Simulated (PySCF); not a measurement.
# C₅H₅NSi: core binding energies at several levels of theory, part 2 of 4

PySCF 2.14.0. Atoms count from 0.

## (5) Core-electron binding energies: PBE0, X2C

What the job is given:

```
{"job": {"kind": "xps", "xc": "PBE0"}, "charge": 0, "multiplicity": 1}
C     -0.558760     2.457704     1.005161
C     -0.474297     1.453886     0.321172
Si    -0.241835    -0.071046    -0.680046
C     -1.442508    -1.332031    -0.119723
C     -2.248899    -2.159606     0.259835
N      1.369222    -0.728528    -0.500229
C      2.276263    -0.250990     0.236177
H     -0.646440     3.345571     1.606591
H     -0.457715     0.233896    -2.117027
H     -2.961847    -2.893199     0.592925
H      3.268157    -0.738234     0.282112
H      2.158574     0.654582     0.868909
```

With the program's defaults for keys left out, this is: delta-SCF UKS PBE0, pcX-2 on the ionised atom, pcseg-1 elsewhere, spin-free X2C.

What it wrote:

```text
ground state, core basis on atom 0 (C), 158 functions
  cycle   1  E = -537.77037413  |g| = 5.05e-01
  cycle   2  E = -537.71474701  |g| = 6.99e-01
  cycle   3  E = -537.82462847  |g| = 2.12e-01
  cycle   4  E = -537.83522746  |g| = 5.18e-02
  cycle   5  E = -537.83566112  |g| = 3.44e-02
  cycle   6  E = -537.83594784  |g| = 2.55e-03
  cycle   7  E = -537.83594862  |g| = 1.50e-03
  cycle   8  E = -537.83594929  |g| = 4.63e-04
  E(ground) = -537.83592096 Eh
hole in C 1s of atom 0
  cycle   1  E = -526.59482919  |g| = 1.51e+00
  cycle   2  E = -522.91997333  |g| = 2.54e+00
  cycle   3  E = -526.68205931  |g| = 9.03e-01
  cycle   4  E = -527.00810340  |g| = 5.86e-01
  cycle   5  E = -527.15064551  |g| = 1.96e-01
  cycle   6  E = -527.16547460  |g| = 7.89e-02
  cycle   7  E = -527.16817436  |g| = 3.80e-02
  cycle   8  E = -527.16896248  |g| = 9.97e-03
  cycle   9  E = -527.16909820  |g| = 4.69e-03
  cycle  10  E = -527.16915675  |g| = 3.07e-03
  cycle  11  E = -527.16918841  |g| = 2.53e-03
  cycle  12  E = -527.16919616  |g| = 1.00e-03
  cycle  13  E = -527.16919721  |g| = 2.13e-04
  E(ion) = -527.16924679 Eh   <S^2> = 0.8053   hole on atom = 1.000   binding energy = 290.255 eV
ground state, core basis on atom 1 (C), 158 functions
  cycle   1  E = -537.83678027  |g| = 6.18e-02
  cycle   2  E = -537.83617485  |g| = 5.39e-02
  cycle   3  E = -537.83635290  |g| = 4.71e-02
  cycle   4  E = -537.83691372  |g| = 5.83e-03
  cycle   5  E = -537.83692280  |g| = 4.01e-04
  E(ground) = -537.83703345 Eh
hole in C 1s of atom 1
  cycle   1  E = -526.61256622  |g| = 1.52e+00
  cycle   2  E = -525.09587873  |g| = 2.13e+00
  cycle   3  E = -527.01453537  |g| = 5.41e-01
  cycle   4  E = -527.06913342  |g| = 4.79e-01
  cycle   5  E = -527.17164728  |g| = 1.31e-01
  cycle   6  E = -527.17932453  |g| = 4.31e-02
  cycle   7  E = -527.18018215  |g| = 2.68e-02
  cycle   8  E = -527.18062797  |g| = 8.44e-03
  cycle   9  E = -527.18079318  |g| = 5.70e-03
  cycle  10  E = -527.18089743  |g| = 4.70e-03
  cycle  11  E = -527.18094926  |g| = 1.65e-03
  cycle  12  E = -527.18095184  |g| = 5.46e-04
  cycle  13  E = -527.18095188  |g| = 1.86e-04
  E(ion) = -527.18106619 Eh   <S^2> = 0.8070   hole on atom = 1.000   binding energy = 289.964 eV
ground state, core basis on atom 2 (Si), 169 functions
  cycle   1  E = -537.90495352  |g| = 2.10e-01
  cycle   2  E = -537.90482854  |g| = 4.61e-02
  cycle   3  E = -537.90395706  |g| = 7.19e-02
  cycle   4  E = -537.90520146  |g| = 1.71e-02
  cycle   5  E = -537.90526302  |g| = 4.04e-03
  cycle   6  E = -537.90526583  |g| = 7.88e-04
  cycle   7  E = -537.90526656  |g| = 1.61e-04
  E(ground) = -537.90549412 Eh
hole in Si 1s of atom 2
  cycle   1  E = -469.01403038  |g| = 4.39e+00
  cycle   2  E = -468.94443475  |g| = 2.13e+00
  cycle   3  E = -468.94103522  |g| = 1.42e+00
  cycle   4  E = -469.90772350  |g| = 6.04e-01
  cycle   5  E = -470.07980059  |g| = 1.58e-01
  cycle   6  E = -470.09212934  |g| = 2.91e-02
  cycle   7  E = -470.09252651  |g| = 9.78e-03
  cycle   8  E = -470.09256837  |g| = 4.97e-03
  cycle   9  E = -470.09257990  |g| = 1.50e-03
  cycle  10  E = -470.09258180  |g| = 3.27e-04
  E(ion) = -470.09282330 Eh   <S^2> = 0.7518   hole on atom = 1.000   binding energy = 1845.277 eV
hole in Si 2p of atom 2
  cycle   1  E = -533.62877833  |g| = 1.23e+00
  cycle   2  E = -533.26181112  |g| = 1.27e+00
  cycle   3  E = -533.67845330  |g| = 7.29e-01
  cycle   4  E = -533.94842557  |g| = 1.69e-01
  cycle   5  E = -533.96100952  |g| = 5.33e-02
  cycle   6  E = -533.96242483  |g| = 1.20e-02
  cycle   7  E = -533.96249277  |g| = 5.04e-03
  cycle   8  E = -533.96250473  |g| = 1.20e-03
  cycle   9  E = -533.96250509  |g| = 6.38e-04
  cycle  10  E = -533.96250532  |g| = 3.36e-04
  E(ion) = -533.96276886 Eh   <S^2> = 0.7528   hole on atom = 1.003   binding energy = 107.287 eV
  2p3/2 = 107.104 eV   2p1/2 = 107.721 eV
ground state, core basis on atom 5 (N), 158 functions
  cycle   1  E = -537.84704869  |g| = 7.41e-02
  cycle   2  E = -537.84693898  |g| = 3.05e-02
  cycle   3  E = -537.84674222  |g| = 4.29e-02
  cycle   4  E = -537.84713743  |g| = 5.06e-03
  cycle   5  E = -537.84714357  |g| = 1.98e-03
  cycle   6  E = -537.84714505  |g| = 3.04e-04
  E(ground) = -537.84722189 Eh
hole in N 1s of atom 5
  cycle   1  E = -522.28589964  |g| = 1.87e+00
  cycle   2  E = -520.35610976  |g| = 2.33e+00
  cycle   3  E = -522.68142025  |g| = 7.16e-01
  cycle   4  E = -522.95781759  |g| = 3.11e-01
  cycle   5  E = -522.96156459  |g| = 2.74e-01
  cycle   6  E = -522.99833373  |g| = 8.08e-02
  cycle   7  E = -523.00124940  |g| = 1.03e-02
  cycle   8  E = -523.00131625  |g| = 4.48e-03
  cycle   9  E = -523.00133547  |g| = 2.75e-03
  cycle  10  E = -523.00134299  |g| = 2.21e-03
  cycle  11  E = -523.00134894  |g| = 6.46e-04
  cycle  12  E = -523.00134979  |g| = 1.76e-04
  E(ion) = -523.00151784 Eh   <S^2> = 0.7738   hole on atom = 1.000   binding energy = 403.972 eV
ground state, core basis on atom 6 (C), 158 functions
  cycle   1  E = -537.83448013  |g| = 7.08e-02
  cycle   2  E = -537.83343916  |g| = 8.07e-02
  cycle   3  E = -537.83465290  |g| = 3.04e-02
  cycle   4  E = -537.83485497  |g| = 4.49e-03
  cycle   5  E = -537.83485817  |g| = 1.10e-03
  cycle   6  E = -537.83485961  |g| = 2.30e-04
  E(ground) = -537.83497494 Eh
hole in C 1s of atom 6
  cycle   1  E = -526.54960529  |g| = 1.50e+00
  cycle   2  E = -524.69693578  |g| = 2.07e+00
  cycle   3  E = -526.75856884  |g| = 7.59e-01
  cycle   4  E = -527.03061962  |g| = 4.20e-01
  cycle   5  E = -527.08989293  |g| = 2.17e-01
  cycle   6  E = -527.10712105  |g| = 1.03e-01
  cycle   7  E = -527.11229692  |g| = 2.40e-02
  cycle   8  E = -527.11260943  |g| = 9.45e-03
  cycle   9  E = -527.11270997  |g| = 4.53e-03
  cycle  10  E = -527.11274973  |g| = 4.31e-03
  cycle  11  E = -527.11277644  |g| = 2.27e-03
  cycle  12  E = -527.11279433  |g| = 8.81e-04
  cycle  13  E = -527.11279590  |g| = 2.85e-04
  E(ion) = -527.11291354 Eh   <S^2> = 0.7982   hole on atom = 1.000   binding energy = 291.762 eV
```

Run time: 64 s. Hardware: 1 thread of Arm Neoverse V1, shared host; peak memory 0.72 GiB.

Binding energies by hole, beside the orbital energy of the ground state; the difference holds orbital relaxation and, for a density functional, its self-interaction error:

| hole | stands for | environment | ΔSCF (eV; 2p as the shell's mean) | −ε (eV) | ⟨S²⟩ |
| --- | --- | --- | --- | --- | --- |
| C1s on C0 | C0, C4 | terminal alkyne carbon | 290.25 | 278.9 | 0.805 |
| C1s on C1 | C1, C3 | alkyne carbon | 289.96 | 278.4 | 0.807 |
| Si1s on Si2 | Si2 | silicon bonded to 2 C, N, H | 1845.28 | 1807.6 | 0.752 |
| Si2p on Si2 | Si2 | silicon bonded to 2 C, N, H | 107.31 | 100.4 | 0.753 |
| N1s on N5 | N5 | imine nitrogen | 403.97 | 391.6 | 0.774 |
| C1s on C6 | C6 | C=N carbon | 291.76 | 280.1 | 0.798 |

Each hole run stands for the others of its class of like atoms.

With the spin-orbit splitting: Si2 2p3/2 107.10, 2p1/2 107.72 eV. The table gives each 2p level as the mean over the whole 2p shell (two parts 2p3/2, one part 2p1/2), which differs a little from the single hole in the log.

## (6) Core holes by ΔSCF: PBE, X2C

The job, as its differences from that of step 5:

```diff
@@ -1,2 +1,2 @@
-{"job": {"kind": "xps", "xc": "PBE0"}, "charge": 0, "multiplicity": 1}
+{"job": {"kind": "xps", "xc": "PBE"}, "charge": 0, "multiplicity": 1}
 C     -0.558760     2.457704     1.005161
```

With the program's defaults for keys left out, this is: delta-SCF UKS PBE, pcX-2 on the ionised atom, pcseg-1 elsewhere, spin-free X2C.

What it wrote:

```text
ground state, core basis on atom 0 (C), 158 functions
  cycle   1  E = -537.69926732  |g| = 6.30e-01
  cycle   2  E = -537.46173022  |g| = 1.13e+00
  cycle   3  E = -537.74797276  |g| = 4.68e-01
  cycle   4  E = -537.80250796  |g| = 9.28e-02
  cycle   5  E = -537.80320686  |g| = 8.00e-02
  cycle   6  E = -537.80480533  |g| = 7.74e-03
  cycle   7  E = -537.80481963  |g| = 5.37e-03
  cycle   8  E = -537.80482624  |g| = 1.67e-03
  cycle   9  E = -537.80482695  |g| = 2.49e-04
  E(ground) = -537.80478402 Eh
hole in C 1s of atom 0
  cycle   1  E = -526.57981617  |g| = 1.52e+00
  cycle   2  E = -517.56385804  |g| = 3.41e+00
  cycle   3  E = -526.03535458  |g| = 1.31e+00
  cycle   4  E = -526.86879211  |g| = 7.71e-01
  cycle   5  E = -526.91708085  |g| = 6.59e-01
  cycle   6  E = -527.13061954  |g| = 2.04e-01
  cycle   7  E = -527.14626199  |g| = 1.46e-01
  cycle   8  E = -527.15528760  |g| = 5.65e-02
  cycle   9  E = -527.15678615  |g| = 2.65e-02
  cycle  10  E = -527.15712692  |g| = 9.07e-03
  cycle  11  E = -527.15716801  |g| = 4.38e-03
  cycle  12  E = -527.15717928  |g| = 1.03e-03
  cycle  13  E = -527.15718105  |g| = 4.26e-04
  E(ion) = -527.15723806 Eh   <S^2> = 0.7832   hole on atom = 1.000   binding energy = 289.734 eV
ground state, core basis on atom 1 (C), 158 functions
  cycle   1  E = -537.80527971  |g| = 7.70e-02
  cycle   2  E = -537.80297148  |g| = 9.83e-02
  cycle   3  E = -537.80345144  |g| = 8.80e-02
  cycle   4  E = -537.80540632  |g| = 1.85e-02
  cycle   5  E = -537.80549194  |g| = 3.80e-03
  cycle   6  E = -537.80549541  |g| = 4.65e-04
  E(ground) = -537.80563431 Eh
hole in C 1s of atom 1
  cycle   1  E = -526.59551857  |g| = 1.53e+00
  cycle   2  E = -520.87401296  |g| = 2.95e+00
  cycle   3  E = -525.54641105  |g| = 1.54e+00
  cycle   4  E = -527.11769999  |g| = 2.91e-01
  cycle   5  E = -527.07231266  |g| = 4.25e-01
  cycle   6  E = -527.15943312  |g| = 1.15e-01
  cycle   7  E = -527.16516003  |g| = 5.51e-02
  cycle   8  E = -527.16666201  |g| = 2.08e-02
  cycle   9  E = -527.16685806  |g| = 1.15e-02
  cycle  10  E = -527.16692710  |g| = 3.80e-03
  cycle  11  E = -527.16693487  |g| = 2.28e-03
  cycle  12  E = -527.16693903  |g| = 8.18e-04
  cycle  13  E = -527.16693976  |g| = 3.74e-04
  E(ion) = -527.16709380 Eh   <S^2> = 0.7817   hole on atom = 1.000   binding energy = 289.489 eV
ground state, core basis on atom 2 (Si), 169 functions
  cycle   1  E = -537.87395859  |g| = 2.70e-01
  cycle   2  E = -537.87259931  |g| = 8.98e-02
  cycle   3  E = -537.86137410  |g| = 2.22e-01
  cycle   4  E = -537.87409050  |g| = 3.92e-02
  cycle   5  E = -537.87435391  |g| = 1.76e-02
  cycle   6  E = -537.87443037  |g| = 3.19e-03
  cycle   7  E = -537.87443118  |g| = 1.18e-03
  cycle   8  E = -537.87443257  |g| = 4.44e-04
  E(ground) = -537.87471056 Eh
hole in Si 1s of atom 2
  cycle   1  E = -469.01894167  |g| = 4.42e+00
  cycle   2  E = -467.61880800  |g| = 2.85e+00
  cycle   3  E = -466.86925126  |g| = 2.26e+00
  cycle   4  E = -469.52336907  |g| = 1.06e+00
  cycle   5  E = -470.01034543  |g| = 4.35e-01
  cycle   6  E = -470.09845763  |g| = 1.28e-01
  cycle   7  E = -470.10600101  |g| = 5.64e-02
  cycle   8  E = -470.10718528  |g| = 3.08e-02
  cycle   9  E = -470.10760308  |g| = 9.40e-03
  cycle  10  E = -470.10764830  |g| = 3.88e-03
  cycle  11  E = -470.10765468  |g| = 1.18e-03
  cycle  12  E = -470.10765577  |g| = 2.74e-04
  E(ion) = -470.10795248 Eh   <S^2> = 0.7514   hole on atom = 1.000   binding energy = 1844.027 eV
hole in Si 2p of atom 2
  cycle   1  E = -533.60959573  |g| = 1.24e+00
  cycle   2  E = -532.34460648  |g| = 1.86e+00
  cycle   3  E = -533.21679001  |g| = 1.15e+00
  cycle   4  E = -533.88290340  |g| = 3.58e-01
  cycle   5  E = -533.93725319  |g| = 1.36e-01
  cycle   6  E = -533.94619491  |g| = 4.00e-02
  cycle   7  E = -533.94694979  |g| = 1.85e-02
  cycle   8  E = -533.94710552  |g| = 6.06e-03
  cycle   9  E = -533.94712009  |g| = 2.82e-03
  cycle  10  E = -533.94712378  |g| = 1.52e-03
  cycle  11  E = -533.94712532  |g| = 3.39e-04
  E(ion) = -533.94745027 Eh   <S^2> = 0.7518   hole on atom = 1.002   binding energy = 106.866 eV
  2p3/2 = 106.683 eV   2p1/2 = 107.308 eV
ground state, core basis on atom 5 (N), 158 functions
  cycle   1  E = -537.81533324  |g| = 9.31e-02
  cycle   2  E = -537.81454676  |g| = 6.42e-02
  cycle   3  E = -537.81317554  |g| = 1.01e-01
  cycle   4  E = -537.81542794  |g| = 1.64e-02
  cycle   5  E = -537.81548006  |g| = 7.22e-03
  cycle   6  E = -537.81549572  |g| = 1.06e-03
  cycle   7  E = -537.81549460  |g| = 2.24e-04
  E(ground) = -537.81556461 Eh
hole in N 1s of atom 5
  cycle   1  E = -522.26510487  |g| = 1.88e+00
  cycle   2  E = -519.45707917  |g| = 2.75e+00
  cycle   3  E = -522.45014302  |g| = 9.12e-01
  cycle   4  E = -522.71170967  |g| = 7.14e-01
  cycle   5  E = -522.80158994  |g| = 5.66e-01
  cycle   6  E = -522.96936493  |g| = 1.59e-01
  cycle   7  E = -522.98012802  |g| = 3.82e-02
  cycle   8  E = -522.98076696  |g| = 1.52e-02
  cycle   9  E = -522.98083012  |g| = 1.07e-02
  cycle  10  E = -522.98089062  |g| = 1.91e-03
  cycle  11  E = -522.98089374  |g| = 7.33e-04
  cycle  12  E = -522.98089397  |g| = 4.70e-04
  E(ion) = -522.98108930 Eh   <S^2> = 0.7670   hole on atom = 1.000   binding energy = 403.667 eV
ground state, core basis on atom 6 (C), 158 functions
  cycle   1  E = -537.80319380  |g| = 8.70e-02
  cycle   2  E = -537.79926021  |g| = 1.41e-01
  cycle   3  E = -537.80300328  |g| = 5.57e-02
  cycle   4  E = -537.80366556  |g| = 1.53e-02
  cycle   5  E = -537.80372955  |g| = 3.35e-03
  cycle   6  E = -537.80373354  |g| = 8.33e-04
  cycle   7  E = -537.80373296  |g| = 5.08e-04
  cycle   8  E = -537.80373321  |g| = 1.16e-04
  E(ground) = -537.80387604 Eh
hole in C 1s of atom 6
  cycle   1  E = -526.53475465  |g| = 1.51e+00
  cycle   2  E = -522.69486233  |g| = 2.81e+00
  cycle   3  E = -524.34446956  |g| = 1.61e+00
  cycle   4  E = -525.45890227  |g| = 1.34e+00
  cycle   5  E = -527.06976026  |g| = 2.19e-01
  cycle   6  E = -527.07893998  |g| = 2.02e-01
  cycle   7  E = -527.08859294  |g| = 1.34e-01
  cycle   8  E = -527.09730213  |g| = 7.12e-02
  cycle   9  E = -527.10022602  |g| = 3.84e-02
  cycle  10  E = -527.10053715  |g| = 2.90e-02
  cycle  11  E = -527.10096381  |g| = 7.28e-03
  cycle  12  E = -527.10099383  |g| = 1.61e-03
  cycle  13  E = -527.10099749  |g| = 6.28e-04
  cycle  14  E = -527.10099686  |g| = 4.10e-04
  E(ion) = -527.10113697 Eh   <S^2> = 0.7851   hole on atom = 1.000   binding energy = 291.236 eV
```

Run time: 29 s. Hardware: 1 thread of Arm Neoverse V1, shared host; peak memory 0.59 GiB.

The holes in one table. −ε is the ground-state orbital energy:

| hole | stands for | environment | ΔSCF (eV; 2p as the shell's mean) | −ε (eV) | ⟨S²⟩ |
| --- | --- | --- | --- | --- | --- |
| C1s on C0 | C0, C4 | terminal alkyne carbon | 289.73 | 269.5 | 0.783 |
| C1s on C1 | C1, C3 | alkyne carbon | 289.49 | 269.1 | 0.782 |
| Si1s on Si2 | Si2 | silicon bonded to 2 C, N, H | 1844.03 | 1784.3 | 0.751 |
| Si2p on Si2 | Si2 | silicon bonded to 2 C, N, H | 106.89 | 94.8 | 0.752 |
| N1s on N5 | N5 | imine nitrogen | 403.67 | 380.7 | 0.767 |
| C1s on C6 | C6 | C=N carbon | 291.24 | 270.8 | 0.785 |

Each hole run stands for the others of its class of like atoms.

With the spin-orbit splitting: Si2 2p3/2 106.68, 2p1/2 107.31 eV. The table gives each 2p level as the mean over the whole 2p shell (two parts 2p3/2, one part 2p1/2), which differs a little from the single hole in the log.

[end of part 2 of 4]
